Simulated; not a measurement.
# Si62P defect cell: relaxing the atoms

Aim: for Si62P defect cell, 5 runs in a chain (relaxing the atoms).

Method: DFT r2SCAN, scalar-relativistic, plane waves, PAW, and further levels as typed in the inputs.

**1. The system as given**

Symmetry: P1, No. 1, triclinic system. Conventional cell: a = 10.888 Å, b = 10.888 Å, c = 10.888 Å, α = 90.00°, β = 90.00°, γ = 90.00°. P (site symmetry 1) is surrounded by 3 Si at 2.37 to 2.47 Å. Around Si (site symmetry 1) lie 3 Si at 2.33 to 2.36 Å. Around Si (site symmetry 1) lie 4 Si at 2.31 to 2.36 Å. Si (site symmetry 1) has 3 Si at 2.29 to 2.39 Å as nearest neighbours. Si (site symmetry 1) has 3 Si at 2.31 to 2.41 Å as nearest neighbours. Si (site symmetry 1) has 4 Si at 2.34 to 2.43 Å as nearest neighbours. Si (site symmetry 1) is surrounded by 4 Si at 2.35 to 2.41 Å. Si (site symmetry 1) has 4 Si at 2.29 to 2.38 Å as nearest neighbours. Only part of the 63 independent sites is listed.

The input asks for a charge of -1 e on the cell.

As a file:

```
P Si
1.0
    10.88840    0.00000    0.00000
     0.00000   10.88840    0.00000
     0.00000    0.00000   10.88840
P Si
1 62
Direct
  0.00493 0.00120 0.00027
  0.99487 0.24924 0.24902
  0.87477 0.12327 0.37488
  0.24869 0.99638 0.25244
  0.25243 0.25471 0.00014
  0.12389 0.37350 0.37074
  0.37771 0.12197 0.37173
  0.37443 0.37909 0.12565
  0.99718 0.99804 0.50172
  0.99956 0.24788 0.74937
  0.25205 0.00544 0.74657
  0.24827 0.24779 0.49333
  0.12245 0.12218 0.62810
  0.12464 0.37053 0.87678
  0.37402 0.12020 0.87336
  0.37338 0.37259 0.62508
  0.99381 0.49926 0.00279
  0.00235 0.75305 0.25308
  0.25410 0.49692 0.25233
  0.24487 0.74834 0.99473
  0.12789 0.62867 0.12446
  0.12989 0.87314 0.37541
  0.37542 0.62207 0.37621
  0.38034 0.87218 0.12748
  0.99957 0.50488 0.50133
  0.00186 0.75177 0.75069
  0.24615 0.50383 0.74622
  0.25066 0.75169 0.49769
  0.12540 0.62822 0.62493
  0.12255 0.86697 0.87232
  0.37337 0.62358 0.87235
  0.37604 0.87342 0.62470
  0.50187 0.99764 0.99917
  0.50595 0.25241 0.24644
  0.74978 0.00156 0.25340
  0.75041 0.24854 0.99799
  0.62678 0.12586 0.12358
  0.62448 0.37385 0.37700
  0.87310 0.37634 0.12735
  0.50134 0.99770 0.50371
  0.49813 0.25117 0.74792
  0.74519 0.00062 0.75079
  0.74979 0.25076 0.49821
  0.62297 0.12454 0.63026
  0.62724 0.37357 0.87654
  0.87368 0.12374 0.87737
  0.87355 0.37038 0.62250
  0.50024 0.50035 0.00342
  0.49803 0.75202 0.25117
  0.74959 0.50230 0.25136
  0.74762 0.75295 0.99664
  0.62516 0.62501 0.12617
  0.62300 0.87490 0.37461
  0.87775 0.62281 0.37520
  0.87428 0.87142 0.13237
  0.49980 0.49590 0.50388
  0.49705 0.75102 0.75238
  0.74821 0.49881 0.74851
  0.74964 0.74553 0.49660
  0.62461 0.62786 0.62674
  0.62976 0.87691 0.87359
  0.87466 0.61941 0.87235
  0.87219 0.87575 0.62678
```

**2. Relaxing the atoms: Si62P defect cell, no spin, charge -1**

The input, input.yaml:

```yaml
crystal:
  lattice:
    - [10.8884, 0.0, 0.0]
    - [0.0, 10.8884, 0.0]
    - [0.0, 0.0, 10.8884]
  atoms:
    - { symbol: P, position: [0.0049280752, 0.0012026832, 0.0002658723] }
    - { symbol: Si, position: [-0.0051343431, 0.2492357329, 0.2490225589] }
    - { symbol: Si, position: [0.8747720285, 0.1232724716, 0.3748792711] }
    - { symbol: Si, position: [0.2486851566, -0.003619994, 0.2524373344] }
    - { symbol: Si, position: [0.2524282302, 0.2547102597, 0.000137854] }
    - { symbol: Si, position: [0.1238850224, 0.3734974102, 0.3707391059] }
    - { symbol: Si, position: [0.377706644, 0.1219663101, 0.3717349293] }
    - { symbol: Si, position: [0.3744333881, 0.3790946742, 0.1256522068] }
    - { symbol: Si, position: [-0.0028207592, -0.0019644572, 0.501722691] }
    - { symbol: Si, position: [-0.0004422506, 0.2478816823, 0.7493662134] }
    - { symbol: Si, position: [0.2520527982, 0.0054446313, 0.7465721594] }
    - { symbol: Si, position: [0.24827408, 0.247785443, 0.4933348798] }
    - { symbol: Si, position: [0.1224547444, 0.1221789911, 0.628096813] }
    - { symbol: Si, position: [0.1246365465, 0.3705274821, 0.8767817369] }
    - { symbol: Si, position: [0.3740183936, 0.1201972529, 0.8733560955] }
    - { symbol: Si, position: [0.3733782896, 0.372592257, 0.6250818683] }
    - { symbol: Si, position: [-0.0061944577, 0.4992622556, 0.0027915491] }
    - { symbol: Si, position: [0.0023496506, 0.7530533067, 0.253084174] }
    - { symbol: Si, position: [0.2540985171, 0.4969188292, 0.252330462] }
    - { symbol: Si, position: [0.2448728293, 0.7483389154, -0.0052748027] }
    - { symbol: Si, position: [0.127887883, 0.6286747488, 0.124456078] }
    - { symbol: Si, position: [0.1298895477, 0.8731409734, 0.3754149835] }
    - { symbol: Si, position: [0.3754213999, 0.6220679018, 0.3762066418] }
    - { symbol: Si, position: [0.3803423234, 0.8721760841, 0.1274778804] }
    - { symbol: Si, position: [-0.0004257013, 0.5048757227, 0.5013329461] }
    - { symbol: Si, position: [0.0018631288, 0.75177206, 0.7506862901] }
    - { symbol: Si, position: [0.2461543565, 0.5038343455, 0.7462234974] }
    - { symbol: Si, position: [0.2506572954, 0.751691921, 0.4976913625] }
    - { symbol: Si, position: [0.1253996819, 0.6282177793, 0.6249335867] }
    - { symbol: Si, position: [0.1225515482, 0.8669664843, 0.87232236] }
    - { symbol: Si, position: [0.3733714446, 0.6235771536, 0.8723549938] }
    - { symbol: Si, position: [0.3760395335, 0.8734165486, 0.6246984286] }
    - { symbol: Si, position: [0.5018709956, -0.0023569225, -0.0008271355] }
    - { symbol: Si, position: [0.5059461886, 0.2524088545, 0.2464360146] }
    - { symbol: Si, position: [0.7497802957, 0.001555285, 0.2533984912] }
    - { symbol: Si, position: [0.7504104912, 0.2485381264, -0.0020127658] }
    - { symbol: Si, position: [0.6267772914, 0.125862552, 0.1235765183] }
    - { symbol: Si, position: [0.6244790649, 0.3738532805, 0.3769965954] }
    - { symbol: Si, position: [0.8730990026, 0.3763401817, 0.1273461269] }
    - { symbol: Si, position: [0.5013397267, -0.0022985191, 0.5037057578] }
    - { symbol: Si, position: [0.498131371, 0.2511749249, 0.7479243926] }
    - { symbol: Si, position: [0.7451945825, 0.0006219929, 0.7507908467] }
    - { symbol: Si, position: [0.7497866327, 0.250760631, 0.4982134816] }
    - { symbol: Si, position: [0.6229681179, 0.1245368738, 0.6302604886] }
    - { symbol: Si, position: [0.627244998, 0.3735673053, 0.876539381] }
    - { symbol: Si, position: [0.8736819974, 0.1237401433, 0.8773675214] }
    - { symbol: Si, position: [0.8735527773, 0.3703832483, 0.6225024025] }
    - { symbol: Si, position: [0.5002436039, 0.5003526904, 0.0034209338] }
    - { symbol: Si, position: [0.4980271873, 0.7520153532, 0.2511736346] }
    - { symbol: Si, position: [0.7495894334, 0.5023029386, 0.2513558987] }
    - { symbol: Si, position: [0.7476241455, 0.7529527312, -0.0033638604] }
    - { symbol: Si, position: [0.625164254, 0.6250067342, 0.1261699673] }
    - { symbol: Si, position: [0.623001267, 0.8749037231, 0.3746125601] }
    - { symbol: Si, position: [0.8777472035, 0.6228070753, 0.3752004304] }
    - { symbol: Si, position: [0.8742802235, 0.8714235885, 0.132373294] }
    - { symbol: Si, position: [0.4998037755, 0.4959039214, 0.5038810853] }
    - { symbol: Si, position: [0.4970502953, 0.7510218305, 0.7523772972] }
    - { symbol: Si, position: [0.7482134234, 0.4988128006, 0.7485114335] }
    - { symbol: Si, position: [0.7496435812, 0.7455297532, 0.4965955422] }
    - { symbol: Si, position: [0.6246121016, 0.6278625476, 0.6267405978] }
    - { symbol: Si, position: [0.6297649354, 0.8769122707, 0.8735917242] }
    - { symbol: Si, position: [0.8746615387, 0.6194058074, 0.8723528477] }
    - { symbol: Si, position: [0.8721886798, 0.875745546, 0.6267849173] }
total_charge: -1
scf:
  occupations: { method: gaussian, width: 0.01 }
output:
  forces: true
  stress: false
  eigenvalues: true
kpoints:
  mp_grid: { grid: [2, 2, 2], shift: [0.5, 0.5, 0.5] }
hamiltonian:
  xc: r2scan
relax:
  f_tol: 0.015
  max_steps: 120
```

Run with:

```sh
$ dft run input.yaml --threads 8 --pin off --max-ram 24576MiB --backend cpu --events-out ev --progress --plain --runs-dir out
```

Log:

```text
Warning: RAYON_NUM_THREADS=8 ignored (pool sized by the plan → 8); use --threads N
Engine: dft, x86_64-unknown-linux-gnu
Pseudopotentials: kind: paw
Pseudopotential: P, paw, valence charge 5, recommended cutoff 500 eV (meta_gga), P.paw
Pseudopotential: Si, paw, valence charge 4, recommended cutoff 500 eV (meta_gga), Si.paw
Functional definition: r2SCAN
  parameter k0 = 0.174
  parameter k1 = 0.065
  parameter a1 = 4.9479
  exchange = r2scan_x(k0 = k0, k1 = k1, a1 = a1)
  correlation = r2scan_c
Crystal: 63 atoms, lattice volume = 1290.899 Å³
Basis set: ecut = 500 eV, 32795 PW (Γ), exchange–correlation on 320×320×320 points (64 copies of the dense FFT grid, shifted against one another)
Bands: 190, of which v1, the nominal top of the filled ones, is band 127 counted from 1 (126 counted from 0)
Symmetry: 1 space group operations
Space group: P1 (ITA 1), of the structure as read, at distance tolerance 1.1e-4 Å
k-points: 4 of 8 (time reversal used)
Non-local potential: P, projectors of the file, l = 0: 2, l = 1: 2, l = 2: 2
Non-local potential: Si, projectors of the file, l = 0: 2, l = 1: 2, l = 2: 2
PAW form: soft (Blöchl's): semilocal exchange-correlation on the pseudo side does not see the compensation charge
PAW frozen core: P, regenerated for the run's functional (the file was generated under x = pbe(κ = 0.804, μ = 0.2195149727645171), c = pbe(β = 0.06672455060314922))
PAW frozen core: Si, regenerated for the run's functional (the file was generated under x = pbe(κ = 0.804, μ = 0.2195149727645171), c = pbe(β = 0.06672455060314922))
PAW one-centre angular grid: P, 302 points (default); XC on 160 Gauss nodes
PAW one-centre angular grid: Si, 302 points (default); XC on 160 Gauss nodes
Initial density: superposition of atomic densities (neutral atoms scaled as one to the charged cell's electrons: chi_scale 0, normalization atom), corrected by the library's trained network
Initial wavefunctions: pseudopotential atomic-orbital guess
Functional: x = r2scan, c = r2scan; τ floored in thin density (d = 2e-4 eV/Å³)
SCF iter   1: F=—  HF=-40370.046607 eV  |F-HF|=—  |Δ(HF+E_count)|=         —  Δρ=3.91e-3  dr2=5.05e-1  dr2_τ=3.81e-1  ethr=1.77e-3  ⟨swp⟩=9.2  Hψ=4391  notcnv=0  defer=110
preconditioner: auto → Kerker (q_TF=auto, 2.081 Å⁻¹)  [metal: Δε(μ)=0.006 eV  Ē_g=8.277 eV  σ=0.010 eV  W_gap=0.35  n_scr=202 (ndim 8)  ℏωp=16.5 eV  f_vac=0.000  D(μ)=60.36/eV (n_scr^D=514)]
SCF iter   2: F=—  HF=-40370.484554 eV  |F-HF|=—  |Δ(HF+E_count)|=   4.38e-1  Δρ=2.59e-3  dr2=2.20e-1  dr2_τ=2.99e-4  ethr=1.99e-4  ⟨swp⟩=3.0  Hψ=1212  notcnv=0  defer=230
preconditioner: auto → Resta (q_TF=auto, 2.081 Å⁻¹)  ε∞=5.0  [insulator: Δε(μ)=0.377 eV  Ē_g=8.269 eV  σ=0.010 eV  W_gap=0.60  n_scr=202 (ndim 8)  ℏωp=16.5 eV  f_vac=0.000  D(μ)=76.47/eV (n_scr^D=750)  ε∞_Penn≈5.0]
SCF iter   3: F=—  HF=-40370.460282 eV  |F-HF|=—  |Δ(HF+E_count)|=   2.43e-2  Δρ=1.49e-3  dr2=1.44e-1  dr2_τ=5.57e-4  ethr=8.67e-5  ⟨swp⟩=3.2  Hψ=947  notcnv=0  defer=230
SCF iter   4: F=—  HF=-40370.446352 eV  |F-HF|=—  |Δ(HF+E_count)|=   1.39e-2  Δρ=4.16e-4  dr2=5.95e-3  dr2_τ=5.22e-5  ethr=5.69e-5  ⟨swp⟩=2.8  Hψ=555  notcnv=0  defer=230
SCF iter   5: F=—  HF=-40370.447306 eV  |F-HF|=—  |Δ(HF+E_count)|=   9.54e-4  Δρ=2.96e-4  dr2=3.51e-3  dr2_τ=1.52e-5  ethr=2.34e-6  ⟨swp⟩=2.5  Hψ=982  notcnv=0  defer=230
SCF iter   6: F=—  HF=-40370.447265 eV  |F-HF|=—  |Δ(HF+E_count)|=   4.14e-5  Δρ=1.31e-4  dr2=4.15e-4  dr2_τ=4.11e-6  ethr=1.38e-6  ⟨swp⟩=2.0  Hψ=768  notcnv=0  defer=230
SCF iter   7: F=—  HF=-40370.447325 eV  |F-HF|=—  |Δ(HF+E_count)|=   6.01e-5  Δρ=7.20e-5  dr2=1.31e-4  dr2_τ=4.03e-7  ethr=1.64e-7  ⟨swp⟩=2.0  Hψ=589  notcnv=0  defer=230
SCF iter   8: F=—  HF=-40370.447345 eV  |F-HF|=—  |Δ(HF+E_count)|=   1.98e-5  Δρ=3.03e-5  dr2=1.92e-5  dr2_τ=7.39e-8  ethr=5.14e-8  ⟨swp⟩=3.0  Hψ=1065  notcnv=0  defer=230
SCF iter   9: F=-40370.447349 eV  HF=-40370.447349 eV  |F-HF|=3.91e-7  |Δ(HF+E_count)|=   4.47e-6  Δρ=5.53e-6  dr2=9.03e-7  dr2_τ=5.07e-9  ethr=2.21e-9  ⟨swp⟩=17.8  Hψ=5476  notcnv=0
[... 115 lines left out ...]
    - { symbol: Si, position: [0.25057607675563714, 0.2502725884408656, 0.49937363174422134] }
    - { symbol: Si, position: [0.12535476798349793, 0.12504144849310722, 0.6247472159029275] }
    - { symbol: Si, position: [0.12658296596250482, 0.3658425811705613, 0.8859180798197719] }
    - { symbol: Si, position: [0.36627440410141165, 0.12619894951842978, 0.885830174580329] }
    - { symbol: Si, position: [0.3742505556182187, 0.37396462344877346, 0.6271826362907532] }
    - { symbol: Si, position: [-0.0005411471658435822, 0.4989783102799544, -5.558612235626564e-5] }
    - { symbol: Si, position: [0.0016866124300166706, 0.7539086814761308, 0.2469697607385828] }
    - { symbol: Si, position: [0.2512000943992741, 0.5012113238278144, 0.252240845490411] }
    - { symbol: Si, position: [0.24766512036571092, 0.752577458831169, 0.0011140491948788348] }
    - { symbol: Si, position: [0.1251857850213944, 0.6243068275736173, 0.1251627225497396] }
    - { symbol: Si, position: [0.12906412355293936, 0.8839269469817869, 0.36587506200753434] }
    - { symbol: Si, position: [0.3756944135037728, 0.6269238744534663, 0.3763120734992956] }
    - { symbol: Si, position: [0.3729141963439752, 0.8780592869599436, 0.12680024492204234] }
    - { symbol: Si, position: [0.0005829846227075677, 0.4993246013323696, 0.49988560517434616] }
    - { symbol: Si, position: [-0.001693646389444767, 0.7489142404570525, 0.7481737876632517] }
    - { symbol: Si, position: [0.247519990598491, 0.49549573330338315, 0.7544002852441709] }
    - { symbol: Si, position: [0.24837852842279706, 0.753310758424746, 0.49773244938461253] }
    - { symbol: Si, position: [0.12559086654083443, 0.624165436583531, 0.6252735454130683] }
    - { symbol: Si, position: [0.11670116460060903, 0.8759175487991202, 0.876793507799719] }
    - { symbol: Si, position: [0.37228905711525134, 0.6241473696201728, 0.8761228687304935] }
    - { symbol: Si, position: [0.3726758354731618, 0.8759041353186356, 0.6262213322141199] }
    - { symbol: Si, position: [0.49938345744629714, -0.0009048653094407291, -0.00010960321276800283] }
    - { symbol: Si, position: [0.501597392041418, 0.25090849930746806, 0.252259561396139] }
    - { symbol: Si, position: [0.7541923615077526, 0.0013492607145958416, 0.24699528630986187] }
    - { symbol: Si, position: [0.7529096024543063, 0.2473616726653631, 0.001106036526044472] }
    - { symbol: Si, position: [0.6246321241956285, 0.1248693714361392, 0.12515298748765516] }
    - { symbol: Si, position: [0.6272559805656177, 0.37541454077417086, 0.37634006248491697] }
    - { symbol: Si, position: [0.8783487132291975, 0.37259568405553195, 0.12686031321956978] }
    - { symbol: Si, position: [0.49957410142360253, 0.00028924346544767016, 0.49983291857379086] }
    - { symbol: Si, position: [0.495822552468712, 0.24724788126227867, 0.7543625360943523] }
    - { symbol: Si, position: [0.7492166445891276, -0.0020187080044574133, 0.7481536353381083] }
    - { symbol: Si, position: [0.7535711525172607, 0.24811677155262143, 0.4978371591135849] }
    - { symbol: Si, position: [0.6244257823950242, 0.12524697054489958, 0.6252726035892974] }
    - { symbol: Si, position: [0.6244653315733529, 0.37198717670001386, 0.8761416720708747] }
    - { symbol: Si, position: [0.876237301975762, 0.11636009660693611, 0.8767841755052307] }
    - { symbol: Si, position: [0.8762430479979957, 0.37236535069420024, 0.6262783985742753] }
    - { symbol: Si, position: [0.4972070465966538, 0.49690446416293843, 0.0014392103811886555] }
    - { symbol: Si, position: [0.4998128545181872, 0.7510719147814334, 0.24943611753628056] }
    - { symbol: Si, position: [0.7513796239959526, 0.49955787121477335, 0.24946634521287572] }
    - { symbol: Si, position: [0.7479791571903337, 0.7476246300445415, -0.0020503079487476012] }
    - { symbol: Si, position: [0.6235731771613793, 0.6232726527893283, 0.12524836604180606] }
    - { symbol: Si, position: [0.6265661377612801, 0.8763100510454078, 0.3731001161830475] }
    - { symbol: Si, position: [0.8766485031043425, 0.6263001222198473, 0.3731058784468166] }
    - { symbol: Si, position: [0.8759842036215216, 0.8756682215538949, 0.11644153978441996] }
    - { symbol: Si, position: [0.4996304037554255, 0.4993295801756843, 0.5011224907047086] }
    - { symbol: Si, position: [0.4976948584475952, 0.7485620794936064, 0.7496584546533445] }
    - { symbol: Si, position: [0.7488820736789263, 0.4974058941906288, 0.7496783033800671] }
    - { symbol: Si, position: [0.7499136633489937, 0.7496002119140383, 0.4984569732870962] }
    - { symbol: Si, position: [0.6248244591387556, 0.6245122623230299, 0.6249518537668883] }
    - { symbol: Si, position: [0.6233441639560334, 0.8738403121587747, 0.8735697174791351] }
    - { symbol: Si, position: [0.8742203382845681, 0.6229593309088243, 0.873600593631606] }
    - { symbol: Si, position: [0.8757046947196792, 0.8753847641368268, 0.6214773002521289] }
```

It took 4.4 min on 8 threads of Intel Xeon Platinum 8488C (Sapphire Rapids), shared host; peak memory 6.9 GiB.

Relaxation path:

| step | E - E(step 1) (eV/cell) | largest force component (eV/Å) |
| --- | --- | --- |
| 1 | 0.0000 | 2.0365 |
| 2 | -1.3349 | 0.4695 |
| 3 | -1.4983 | 0.1804 |
| 4 | -1.5220 | 0.0792 |
| 5 | -1.5338 | 0.1000 |
| 6 | -1.4996 | 0.2467 |
| 7 | -1.5371 | 0.1456 |
| 8 | -1.5419 | 0.0146 |
| 9 | -1.5419 | 0.0142 |

Step 1 is the start. Step 6 was tried and not accepted.

(Continued in part 2 of 4.)
